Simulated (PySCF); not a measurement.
# C₂H₄Se: NMR shieldings, spin-spin couplings, relativistic core levels

Aim: compute the NMR shieldings, spin-spin couplings, relativistic core levels of C₂H₄Se (`CC=[Se]`).

Computed with PySCF 2.14.0 and routines of our own; the level stands in each step. Atoms count from 0.

## Step 1: The starting structure

7 atoms, charge 0, multiplicity 1; geometry from: GFN2-xTB.

## Step 2: Geometry optimisation at PBE0-D3(BJ)/def2-SVP

The job: settings as JSON, then the geometry in Å.

```
{"job": {"xc": "PBE0", "basis": "def2-SVP", "d3": "d3bj", "grid": 1, "maxiter": 30, "shake": 0.01, "kind": "geom"}, "charge": 0, "multiplicity": 1}
C     -0.656370    -0.117460    -0.048160
C      0.755280     0.213940     0.085940
Se     2.060900    -0.890450    -0.243530
H     -1.150710     0.059730     0.899090
H     -0.835410    -1.120650    -0.398390
H     -1.139620     0.601060    -0.766860
H      0.999880     1.224740     0.421980
```

Launch:

```sh
$ OMP_NUM_THREADS=1 python heavy_run.py task.json out
```

The driver reads the jobs from task.json and runs them one after another.

What it wrote:

```text
step   0  E = -2479.41030200  max force = 0.022507
step   1  E = -2479.41205351  max force = 0.002641
step   2  E = -2479.41204007  max force = 0.001582
step   3  E = -2479.41207255  max force = 0.000554
step   4  E = -2479.41207455  max force = 0.000087
optimisation converged
```

It took 11 s on 1 thread of Arm Neoverse V1, shared host; peak memory 0.33 GiB.

Along the way:

```csv
step,energy from step 0 (eV),largest force component (eV/Å)
0,0.0000,1.1574
1,-0.0477,0.1358
2,-0.0473,0.0813
3,-0.0482,0.0285
4,-0.0482,0.0045
```

Close pairs (by a distance rule), those that changed most:

```csv
bond,before (Å),after (Å),change (Å)
C0–C1,1.456,1.483,+0.026
C0–H3,1.083,1.105,+0.022
C0–H5,1.125,1.105,-0.020
C0–H4,1.078,1.098,+0.020
C1–Se2,1.742,1.753,+0.012
C1–H6,1.093,1.101,+0.008
```

The next job starts from the end point, and lists it.

```csv
at the end point,value
point group (found at 0.08 Å tolerance),Cs
"rotational constants (GHz, main isotopes)","46.856, 3.925, 3.704"
dipole moment (D),2.31
```

## Step 3: NMR shieldings: PBE0/pcJ-1 Se:dyall-v2z, spin–orbit

The job: settings as JSON, then the geometry in Å.

```
{"job": {"kind": "hnmr", "xc": "PBE0", "basis": {"default": "pcJ-1", "Se": "dyall-v2z"}, "rel": "so"}, "charge": 0, "multiplicity": 1}
C     -0.561710    -0.176100    -0.213775
C      0.885506     0.112980    -0.071741
Se     2.205885    -0.990698    -0.405985
H     -1.078202     0.000854     0.746579
H     -0.747121    -1.205680    -0.546736
H     -1.015588     0.529237    -0.932975
H      1.128790     1.128614     0.277522
```

With the program's defaults for keys left out, this is: PBE0/pcJ-1 Se:dyall-v2z GIAO NMR shielding, X2C with spin-orbit coupling, screened-nuclear two-electron part, Gaussian nuclei, gas phase.

What it wrote:

```text
spin-free SCF
coarse grid: 27584 points
cycle   1  E = -2508.1349040075  dE =  8.705e-02  |g| = 3.248e-01  |ddm| = 2.221e+00
cycle   2  E = -2508.0935880759  dE =  4.132e-02  |g| = 4.809e-01  |ddm| = 8.135e-01
cycle   3  E = -2508.1536488065  dE = -6.006e-02  |g| = 1.615e-01  |ddm| = 5.881e-01
cycle   4  E = -2508.1592583754  dE = -5.610e-03  |g| = 3.876e-02  |ddm| = 1.384e-01
cycle   5  E = -2508.1595923686  dE = -3.340e-04  |g| = 1.085e-02  |ddm| = 3.997e-02
cycle   6  E = -2508.1596257702  dE = -3.340e-05  |g| = 1.313e-03  |ddm| = 1.293e-02
cycle   7  E = -2508.1596261271  dE = -3.569e-07  |g| = 5.357e-04  |ddm| = 1.672e-03
final grid: 56984 points
cycle   8  E = -2508.1597608603  dE =  3.951e-08  |g| = 9.926e-04  |ddm| = 1.171e-03
cycle   9  E = -2508.1597602174  dE =  6.428e-07  |g| = 1.684e-03  |ddm| = 2.109e-03
cycle  10  E = -2508.1597609991  dE = -7.817e-07  |g| = 3.935e-04  |ddm| = 1.790e-03
cycle  11  E = -2508.1597610294  dE = -3.024e-08  |g| = 1.242e-04  |ddm| = 3.563e-04
cycle  12  E = -2508.1597610304  dE = -9.900e-10  |g| = 8.543e-06  |ddm| = 4.511e-05
converged SCF energy = -2508.1597610304
two-component SCF
cycle   1  E = -2508.1044242137  dE = -2.508e+03  |FDS-SDF| = 1.945e+01
cycle   2  E = -2508.2240496221  dE = -1.196e-01  |FDS-SDF| = 8.769e-02
cycle   3  E = -2508.2242128959  dE = -1.633e-04  |FDS-SDF| = 4.687e-03
cycle   4  E = -2508.2242504098  dE = -3.751e-05  |FDS-SDF| = 2.767e-03
cycle   5  E = -2508.2242634174  dE = -1.301e-05  |FDS-SDF| = 2.131e-03
cycle   6  E = -2508.2242751198  dE = -1.170e-05  |FDS-SDF| = 1.014e-03
cycle   7  E = -2508.2242771995  dE = -2.080e-06  |FDS-SDF| = 6.881e-04
cycle   8  E = -2508.2242779286  dE = -7.291e-07  |FDS-SDF| = 1.153e-04
cycle   9  E = -2508.2242779631  dE = -3.454e-08  |FDS-SDF| = 3.069e-05
cycle  10  E = -2508.2242779636  dE = -4.657e-10  |FDS-SDF| = 1.022e-05
converged, E = -2508.2242779636

Field gradients (au) and densities at the nuclei (bohr^-3)
atom        Vxx        Vyy        Vzz        centre      nuclear mean
  0 C      0.0078     0.0632    -0.0710        125.741        125.739
  1 C     -0.2018    -0.2983     0.5001        126.021        126.019
  2 Se     2.5817     4.0531    -6.6348      36603.917      36555.668
  3 H     -0.1330    -0.1446     0.2776          0.464          0.464
  4 H     -0.1368    -0.1456     0.2824          0.471          0.471
  5 H     -0.1330    -0.1444     0.2775          0.464          0.464
  6 H     -0.1371    -0.1411     0.2782          0.470          0.470
without picture change
  2 Se                          -6.8481                     58352.576

Core orbital energies (eV)
atom   shell        mean    spread
  2 Se 1s       -12550.509   0.000
  2 Se 2s        -1626.807   0.000
  2 Se 3s         -221.401   0.000
  2 Se 4s          -19.818   0.000
  2 Se 2p1/2     -1457.552   0.000
  2 Se 2p3/2     -1415.929   0.063
  2 Se 3p1/2      -163.130   0.000
  2 Se 3p3/2      -157.160   0.223
  2 Se 3d3/2       -56.744   0.268
  2 Se 3d5/2       -55.843   0.336

vertical triplet (scalar unrestricted SCF): 1.627 eV

Shielding tensors (ppm)
atom      isotropic    diamagn.    paramagn.     s11        s22        s33       span
  0 C       126.54      248.38     -121.85      71.28     135.14     173.18     101.90
  1 C       -88.51      252.45     -340.95    -314.30    -116.27     165.05     479.35
  2 Se     -606.97     2874.21    -3481.18   -3944.32     275.20    1848.22    5792.54
  3 H        32.72       29.01        3.71      25.55      26.98      45.62      20.07
  4 H        27.80       29.30       -1.50      25.28      28.44      29.67       4.39
  5 H        33.01       28.84        4.17      25.61      27.15      46.28      20.67
  6 H        11.98       28.71      -16.73       4.17      10.37      21.40      17.23
```

Run time: 82 s. Hardware: 1 thread of Arm Neoverse V1, shared host; peak memory 1 GiB.

Key values:

```csv
quantity,value
energy from spin-orbit coupling,-0.0645 Eh
```

Orbitals, density, ELF and potential are computed afterwards from the orbital file.

Frontier orbitals at PBE0/dyall-v2z+pcJ-1, with the share of their density that lies nearest to each atom:

```csv
orbital,energy (eV),lies on
HOMO,-6.08,Se2 86 %
LUMO,-2.26,Se2 44 %; C1 40 %; H6 7 %
```

ELF in a plane through or near 5 of the atoms.

Values, 10 rows by 14 columns:
```
0.00 0.00 0.00 0.00 0.00 0.00 0.00 0.00 0.00 0.00 0.00 0.00 0.00 0.00
0.00 0.00 0.00 0.00 0.00 0.00 0.00 0.00 0.00 0.00 0.00 0.00 0.00 0.00
0.00 0.00 0.00 0.00 0.10 0.89 0.78 0.02 0.00 0.00 0.00 0.00 0.00 0.00
0.00 0.00 0.03 0.01 0.20 1.00 0.98 0.07 0.08 0.07 0.02 0.00 0.00 0.00
0.00 0.39 0.80 0.70 0.20 0.68 0.36 0.60 0.64 0.52 0.08 0.00 0.00 0.00
0.02 0.72 0.94 0.74 0.28 0.85 0.50 0.59 0.26 0.48 0.08 0.00 0.00 0.00
0.01 0.47 0.86 0.25 0.66 0.53 0.09 0.81 1.00 0.86 0.07 0.00 0.00 0.00
0.00 0.05 0.44 0.81 0.89 0.91 0.12 0.54 0.99 0.94 0.04 0.00 0.00 0.00
0.00 0.00 0.09 0.47 0.82 0.80 0.10 0.01 0.18 0.04 0.00 0.00 0.00 0.00
0.00 0.00 0.00 0.01 0.03 0.01 0.00 0.00 0.00 0.00 0.00 0.00 0.00 0.00
```
The map spans 9.4 Å across and 7.9 Å up, centred on the molecule. Atoms in the plane (x, y in Å): C0 (0.7, -0.1), C1 (-0.8, 0.2), Se2 (-2.1, -0.9), H4 (0.8, -1.2), H6 (-1.0, 1.3).

log10 of the density (e/Å³) in the same plane.

Ten even steps from ' ' (-4.0) to '@' (2.0):
```
                                                        
                                                        
                  ..........                            
              ..::::------::::....                      
            ..::::--====----::::........                
        ....::----==++++++==----::::::::..              
    ....::::----==++**##**++========----::....          
  ..::::----======****##****++++++++====--::..          
..::----====++++++****####**********++==--::::..        
..::--==++++********##%%%%########****====::::..        
::::--==++**********######**##@@%%****====::::..        
::::====++**##@@@@##**********####**++==--::....        
::::====++**##@@@@##**++++++****##**++==--::..          
..::--==++****####****++====++****++++----::..          
....----==++++****++++++======++++====--::..            
  ..::::--====++++++====--------------::..              
    ..::----==========----::::::::::::....              
      ..::::----------::::............                  
        ......::::::......                              
              ....                                      
```
The map spans 9.4 Å across and 7.9 Å up, centred on the molecule. Atoms in the plane (x, y in Å): C0 (0.7, -0.1), C1 (-0.8, 0.2), Se2 (-2.1, -0.9), H4 (0.8, -1.2), H6 (-1.0, 1.3).

On the surface of density 0.002 e/bohr³ the electrostatic potential runs from -1.02 V near Se2 to 1.09 V near H6.

## Step 4: Spin-spin couplings: PBE0/pcJ-1 Se:dyall-v2z, spin–orbit

The job, as its differences from that of step 3:

```diff
@@ -1,2 +1,2 @@
-{"job": {"kind": "hnmr", "xc": "PBE0", "basis": {"default": "pcJ-1", "Se": "dyall-v2z"}, "rel": "so"}, "charge": 0, "multiplicity": 1}
+{"job": {"kind": "hj", "xc": "PBE0", "basis": {"default": "pcJ-1", "Se": "dyall-v2z"}, "rel": "so", "atoms": [2]}, "charge": 0, "multiplicity": 1}
 C     -0.561710    -0.176100    -0.213775
```

With the program's defaults for keys left out, this is: PBE0/pcJ-1 Se:dyall-v2z indirect spin-spin coupling, X2C with spin-orbit coupling, screened-nuclear two-electron part, Gaussian nuclei, gas phase.

What it wrote:

```text
spin-free SCF
coarse grid: 27584 points
cycle   1  E = -2508.1349040075  dE =  8.705e-02  |g| = 3.248e-01  |ddm| = 2.221e+00
cycle   2  E = -2508.0935880759  dE =  4.132e-02  |g| = 4.809e-01  |ddm| = 8.135e-01
cycle   3  E = -2508.1536488065  dE = -6.006e-02  |g| = 1.615e-01  |ddm| = 5.881e-01
cycle   4  E = -2508.1592583754  dE = -5.610e-03  |g| = 3.876e-02  |ddm| = 1.384e-01
cycle   5  E = -2508.1595923686  dE = -3.340e-04  |g| = 1.085e-02  |ddm| = 3.997e-02
cycle   6  E = -2508.1596257702  dE = -3.340e-05  |g| = 1.313e-03  |ddm| = 1.293e-02
cycle   7  E = -2508.1596261271  dE = -3.569e-07  |g| = 5.357e-04  |ddm| = 1.672e-03
final grid: 56984 points
cycle   8  E = -2508.1597608603  dE =  3.951e-08  |g| = 9.926e-04  |ddm| = 1.171e-03
cycle   9  E = -2508.1597602174  dE =  6.428e-07  |g| = 1.684e-03  |ddm| = 2.109e-03
cycle  10  E = -2508.1597609991  dE = -7.817e-07  |g| = 3.935e-04  |ddm| = 1.790e-03
cycle  11  E = -2508.1597610294  dE = -3.024e-08  |g| = 1.242e-04  |ddm| = 3.563e-04
cycle  12  E = -2508.1597610304  dE = -9.900e-10  |g| = 8.543e-06  |ddm| = 4.511e-05
converged SCF energy = -2508.1597610304
two-component SCF
cycle   1  E = -2508.1044242137  dE = -2.508e+03  |FDS-SDF| = 1.945e+01
cycle   2  E = -2508.2240496221  dE = -1.196e-01  |FDS-SDF| = 8.769e-02
cycle   3  E = -2508.2242128959  dE = -1.633e-04  |FDS-SDF| = 4.687e-03
cycle   4  E = -2508.2242504098  dE = -3.751e-05  |FDS-SDF| = 2.767e-03
cycle   5  E = -2508.2242634174  dE = -1.301e-05  |FDS-SDF| = 2.131e-03
cycle   6  E = -2508.2242751198  dE = -1.170e-05  |FDS-SDF| = 1.014e-03
cycle   7  E = -2508.2242771995  dE = -2.080e-06  |FDS-SDF| = 6.881e-04
cycle   8  E = -2508.2242779286  dE = -7.291e-07  |FDS-SDF| = 1.153e-04
cycle   9  E = -2508.2242779631  dE = -3.454e-08  |FDS-SDF| = 3.069e-05
cycle  10  E = -2508.2242779636  dE = -4.657e-10  |FDS-SDF| = 1.022e-05
converged, E = -2508.2242779636

Indirect spin-spin couplings
  i        j     bonds      J/Hz   K/1e19 T2/J   anisotropy/Hz
  2  77Se   0  13C    2      -17.58      -30.38        68.7
  2  77Se   1  13C    1     -247.74     -428.06      -374.7
  2  77Se   3   1H    3        5.62        2.44       110.2
  2  77Se   4   1H    3        1.03        0.45       -19.6
  2  77Se   5   1H    3        5.69        2.47       114.7
  2  77Se   6   1H    2       -5.20       -2.26        30.5
```

Wall time 59 s (1 thread of Arm Neoverse V1, shared host); peak memory 0.7 GiB.

Key values:

```csv
quantity,value
energy from spin-orbit coupling,-0.0645 Eh
```

## Step 5: Relativistic core levels: PBE0/pcJ-1 Se:dyall-v2z, spin–orbit

The job: settings as JSON, then the geometry in Å.

```
{"job": {"kind": "hxps", "xc": "PBE0", "basis": {"default": "pcJ-1", "Se": "dyall-v2z"}, "rel": "so", "holes": [[2, "3d"]]}, "charge": 0, "multiplicity": 1}
C     -0.561710    -0.176100    -0.213775
C      0.885506     0.112980    -0.071741
Se     2.205885    -0.990698    -0.405985
H     -1.078202     0.000854     0.746579
H     -0.747121    -1.205680    -0.546736
H     -1.015588     0.529237    -0.932975
H      1.128790     1.128614     0.277522
```

Level: PBE0/pcJ-1 Se:dyall-v2z core ionisation, delta-SCF with one localised hole, X2C with spin-orbit coupling, screened-nuclear two-electron part, Gaussian nuclei, gas phase.

What it wrote:

```text
spin-free SCF
coarse grid: 27584 points
cycle   1  E = -2508.1349040075  dE =  8.705e-02  |g| = 3.248e-01  |ddm| = 2.221e+00
cycle   2  E = -2508.0935880759  dE =  4.132e-02  |g| = 4.809e-01  |ddm| = 8.135e-01
cycle   3  E = -2508.1536488065  dE = -6.006e-02  |g| = 1.615e-01  |ddm| = 5.881e-01
cycle   4  E = -2508.1592583754  dE = -5.610e-03  |g| = 3.876e-02  |ddm| = 1.384e-01
cycle   5  E = -2508.1595923686  dE = -3.340e-04  |g| = 1.085e-02  |ddm| = 3.997e-02
cycle   6  E = -2508.1596257702  dE = -3.340e-05  |g| = 1.313e-03  |ddm| = 1.293e-02
cycle   7  E = -2508.1596261271  dE = -3.569e-07  |g| = 5.357e-04  |ddm| = 1.672e-03
final grid: 56984 points
cycle   8  E = -2508.1597608603  dE =  3.951e-08  |g| = 9.926e-04  |ddm| = 1.171e-03
cycle   9  E = -2508.1597602174  dE =  6.428e-07  |g| = 1.684e-03  |ddm| = 2.109e-03
cycle  10  E = -2508.1597609991  dE = -7.817e-07  |g| = 3.935e-04  |ddm| = 1.790e-03
cycle  11  E = -2508.1597610294  dE = -3.024e-08  |g| = 1.242e-04  |ddm| = 3.563e-04
cycle  12  E = -2508.1597610304  dE = -9.900e-10  |g| = 8.543e-06  |ddm| = 4.511e-05
converged SCF energy = -2508.1597610304
two-component SCF
cycle   1  E = -2508.1044242137  dE = -2.508e+03  |FDS-SDF| = 1.945e+01
cycle   2  E = -2508.2240496221  dE = -1.196e-01  |FDS-SDF| = 8.769e-02
cycle   3  E = -2508.2242128959  dE = -1.633e-04  |FDS-SDF| = 4.687e-03
cycle   4  E = -2508.2242504098  dE = -3.751e-05  |FDS-SDF| = 2.767e-03
cycle   5  E = -2508.2242634174  dE = -1.301e-05  |FDS-SDF| = 2.131e-03
cycle   6  E = -2508.2242751198  dE = -1.170e-05  |FDS-SDF| = 1.014e-03
cycle   7  E = -2508.2242771995  dE = -2.080e-06  |FDS-SDF| = 6.881e-04
cycle   8  E = -2508.2242779286  dE = -7.291e-07  |FDS-SDF| = 1.153e-04
cycle   9  E = -2508.2242779631  dE = -3.454e-08  |FDS-SDF| = 3.069e-05
cycle  10  E = -2508.2242779636  dE = -4.657e-10  |FDS-SDF| = 1.022e-05
converged, E = -2508.2242779636

Field gradients (au) and densities at the nuclei (bohr^-3)
atom        Vxx        Vyy        Vzz        centre      nuclear mean
  0 C      0.0078     0.0632    -0.0710        125.741        125.739
  1 C     -0.2018    -0.2983     0.5001        126.021        126.019
  2 Se     2.5817     4.0531    -6.6348      36603.917      36555.668
  3 H     -0.1330    -0.1446     0.2776          0.464          0.464
  4 H     -0.1368    -0.1456     0.2824          0.471          0.471
  5 H     -0.1330    -0.1444     0.2775          0.464          0.464
  6 H     -0.1371    -0.1411     0.2782          0.470          0.470
without picture change
  2 Se                          -6.8481                     58352.576

Core orbital energies (eV)
atom   shell        mean    spread
  2 Se 1s       -12550.509   0.000
  2 Se 2s        -1626.807   0.000
  2 Se 3s         -221.401   0.000
  2 Se 4s          -19.818   0.000
  2 Se 2p1/2     -1457.552   0.000
  2 Se 2p3/2     -1415.929   0.063
  2 Se 3p1/2      -163.130   0.000
  2 Se 3p3/2      -157.160   0.223
  2 Se 3d3/2       -56.744   0.268
  2 Se 3d5/2       -55.843   0.336

hole in 3d5/2 of atom 2
cycle   1  E = -2505.6389036419  dE = -2.506e+03  |FDS-SDF| = 2.074e+00
cycle   2  E = -2505.6741039287  dE = -3.520e-02  |FDS-SDF| = 2.252e+00
cycle   3  E = -2505.9808637647  dE = -3.068e-01  |FDS-SDF| = 1.647e-01
cycle   4  E = -2505.9818928578  dE = -1.029e-03  |FDS-SDF| = 1.314e-01
cycle   5  E = -2505.9863384277  dE = -4.446e-03  |FDS-SDF| = 1.049e-02
cycle   6  E = -2505.9863713727  dE = -3.294e-05  |FDS-SDF| = 5.307e-03
cycle   7  E = -2505.9863788321  dE = -7.459e-06  |FDS-SDF| = 1.645e-03
cycle   8  E = -2505.9863801772  dE = -1.345e-06  |FDS-SDF| = 3.763e-04
cycle   9  E = -2505.9863803809  dE = -2.038e-07  |FDS-SDF| = 1.620e-04
cycle  10  E = -2505.9863804478  dE = -6.690e-08  |FDS-SDF| = 9.363e-05
converged, E = -2505.9863804478

Core binding energies (eV)
atom   line    delta-SCF   -orbital   splitting
  2 Se 3d5/2      60.984      55.84     0.901
```

Wall time 46 s (1 thread of Arm Neoverse V1, shared host); peak memory 0.84 GiB.

Key values:

```csv
quantity,value
energy from spin-orbit coupling,-0.0645 Eh
```

## Step 6: NMR shieldings: PBE0/pcJ-1 Se:dyall-v2z, spin-free

The job: settings as JSON, then the geometry in Å.

```
{"job": {"kind": "hnmr", "xc": "PBE0", "basis": {"default": "pcJ-1", "Se": "dyall-v2z"}, "rel": "sf"}, "charge": 0, "multiplicity": 1}
C     -0.561710    -0.176100    -0.213775
C      0.885506     0.112980    -0.071741
Se     2.205885    -0.990698    -0.405985
H     -1.078202     0.000854     0.746579
H     -0.747121    -1.205680    -0.546736
H     -1.015588     0.529237    -0.932975
H      1.128790     1.128614     0.277522
```

Method: PBE0/pcJ-1 Se:dyall-v2z GIAO NMR shielding, spin-free X2C, Gaussian nuclei, gas phase.

What it wrote:

```text
spin-free SCF
coarse grid: 27584 points
cycle   1  E = -2508.1349040075  dE =  8.705e-02  |g| = 3.248e-01  |ddm| = 2.221e+00
cycle   2  E = -2508.0935880759  dE =  4.132e-02  |g| = 4.809e-01  |ddm| = 8.135e-01
cycle   3  E = -2508.1536488065  dE = -6.006e-02  |g| = 1.615e-01  |ddm| = 5.881e-01
cycle   4  E = -2508.1592583754  dE = -5.610e-03  |g| = 3.876e-02  |ddm| = 1.384e-01
cycle   5  E = -2508.1595923686  dE = -3.340e-04  |g| = 1.085e-02  |ddm| = 3.997e-02
cycle   6  E = -2508.1596257702  dE = -3.340e-05  |g| = 1.313e-03  |ddm| = 1.293e-02
cycle   7  E = -2508.1596261271  dE = -3.569e-07  |g| = 5.357e-04  |ddm| = 1.672e-03
final grid: 56984 points
cycle   8  E = -2508.1597608603  dE =  3.951e-08  |g| = 9.926e-04  |ddm| = 1.171e-03
cycle   9  E = -2508.1597602174  dE =  6.428e-07  |g| = 1.684e-03  |ddm| = 2.109e-03
cycle  10  E = -2508.1597609991  dE = -7.817e-07  |g| = 3.935e-04  |ddm| = 1.790e-03
cycle  11  E = -2508.1597610294  dE = -3.024e-08  |g| = 1.242e-04  |ddm| = 3.563e-04
cycle  12  E = -2508.1597610304  dE = -9.900e-10  |g| = 8.543e-06  |ddm| = 4.511e-05
converged SCF energy = -2508.1597610304
check of the scalar solution
cycle   1  E = -2508.1597610304  dE = -2.508e+03  |FDS-SDF| = 8.543e-06
cycle   2  E = -2508.1597610304  dE = -1.137e-11  |FDS-SDF| = 1.064e-05
converged, E = -2508.1597610304

Field gradients (au) and densities at the nuclei (bohr^-3)
atom        Vxx        Vyy        Vzz        centre      nuclear mean
  0 C      0.0079     0.0633    -0.0712        125.741        125.739
  1 C     -0.2037    -0.2997     0.5035        126.022        126.020
  2 Se     2.5831     4.0819    -6.6650      36601.159      36552.910
  3 H     -0.1330    -0.1446     0.2776          0.464          0.464
  4 H     -0.1368    -0.1456     0.2824          0.471          0.471
  5 H     -0.1330    -0.1445     0.2775          0.464          0.464
  6 H     -0.1372    -0.1410     0.2782          0.470          0.470
without picture change
  2 Se                          -6.8777                     58353.015

Core orbital energies (eV)
atom   shell        mean    spread
  2 Se 1s       -12550.658   0.000
  2 Se 2s        -1626.836   0.000
  2 Se 3s         -221.407   0.000
  2 Se 4s          -19.820   0.000
  2 Se 2p        -1429.586   0.101
  2 Se 3p         -159.117   0.330
  2 Se 3d          -56.205   0.382

Shielding tensors (ppm)
atom      isotropic    diamagn.    paramagn.     s11        s22        s33       span
  0 C       138.74      249.29     -110.55     105.32     133.58     177.31      71.99
  1 C      -111.16      253.28     -364.44    -328.73    -157.08     152.31     481.05
  2 Se     -996.24     3012.50    -4008.75   -4348.43    -541.67    1901.37    6249.80
  3 H        28.12       29.02       -0.91      25.78      26.70      31.87       6.09
  4 H        28.05       29.29       -1.24      25.50      28.49      30.16       4.66
  5 H        28.16       28.86       -0.70      25.85      26.66      31.96       6.11
  6 H        19.08       28.74       -9.66      11.58      19.57      26.08      14.50
```

Run time: 23 s. Hardware: 1 thread of Arm Neoverse V1, shared host; peak memory 0.87 GiB.

(Continued in part 2 of 2.)
